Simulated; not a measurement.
# RbLuS2: one candidate of a structure search

The task: take a trial cell of RbLuS2 to zero force and stress.

Computed with an electronic-structure code (DFT PBE, scalar-relativistic, plane waves, PAW, unless a step's input says otherwise).

## Step 1: The system as given

Symmetry: P6/mmm, No. 191, hexagonal system. Conventional cell: a = 4.217 Å, b = 4.217 Å, c = 7.014 Å, α = 90.00°, β = 90.00°, γ = 120.00°. Around Rb (site symmetry 6/mmm) lie 2 Lu at 3.51 Å. Lu (site symmetry 6/mmm) is surrounded by 6 S at 2.43 Å. S (site symmetry -6m2) is surrounded by 3 S at 2.43 Å and 3 Lu at 2.43 Å.

Coordinates:

```
CELL_PARAMETERS angstrom
4.21708 0.00000 0.00000
-2.10854 3.65210 0.00000
0.00000 0.00000 7.01370
ATOMIC_POSITIONS crystal
Rb 0.00000 0.00000 0.00000
Lu 0.00000 0.00000 0.50000
S 0.33333 0.66667 0.50000
S 0.66667 0.33333 0.50000
```

Recipe of the guess: random cell by space group and Wyckoff sites (P6/mmm, No. 191). The dimensions are guesses.

## Step 2: A first look at the guess

input.yaml

```yaml
crystal:
  lattice:
    - [4.21707798, 0.0, 0.0]
    - [-2.10853899, 3.65209666, 0.0]
    - [0.0, 0.0, 7.01370379]
  atoms:
    - { symbol: Rb, position: [0.0, 0.0, 0.0] }
    - { symbol: Lu, position: [0.0, 0.0, 0.5] }
    - { symbol: S, position: [0.33333333, 0.66666667, 0.5] }
    - { symbol: S, position: [0.66666667, 0.33333333, 0.5] }
basis:
  ecutwfc: 420
kpoints:
  mp_grid: { grid: [6, 6, 4] }
hamiltonian:
  xc: pbe
scf:
  occupations: { method: gaussian, width: 0.1 }
  lower_state_search: "off"
output:
  forces: true
  stress: true
  eigenvalues: true
```

Launch:

```console
> dft run input.yaml --threads 1 --pin off --max-ram 2048MiB --backend cpu --events-out ev --progress --plain --runs-dir out
```

Standard output, shortened:

```text
[...]
SCF converged after 8 iterations
Free energy (F): -19803.494838 eV
[...]
E sigma→0 (E₀):  -19803.490798 eV
Entropy (-TS):   -0.008079 eV (-2.020 meV/atom)
Fermi energy:    9.035204 eV
[...]
--- Forces (eV/Å), atoms counted from 1 ---
  atom   1  Rb    -0.00000000    -0.00000000     0.00000000
  atom   2  Lu     0.00000000     0.00000000     0.00000000
  atom   3  S      0.00000000     0.00000000    -0.00000000
  atom   4  S      0.00000000    -0.00000000     0.00000000
[...]
--- Stress (GPa, compression-positive) ---
       33.741613      -0.000000      -0.000000
        0.000000      33.741613      -0.000000
       -0.000000      -0.000000       2.086637
  P = ⅓ Tr σ = 23.1900 GPa (231.900 kbar)
--- Band table (eV; the first three rows and the last of 21) ---
  k-point 0: bands = ["-46.5809", "-20.1179", "-17.6700", "-17.4677", "-17.4677", "-7.2791", "-4.2811", "-4.0371", "-4.0371", "-1.1556", "1.6538", "1.6538", "3.4817", "4.4328", "4.4328", "4.5137", "4.5137", "4.6225", "4.6857", "4.7941", "7.0893", "8.5654", "9.0930", "9.0930", "9.9107", [...]
[...]
```

Wall time 3.2 s (1 thread of Intel Xeon 6975P-C (Granite Rapids), shared host); peak memory 0.45 GiB.

The probe gives pressure 23.2 GPa, largest force 0.00 eV/Å, gap on this mesh none (metal). A guess like this is first relaxed loosely on the coarse mesh.

(Continued in part 2 of 3.)
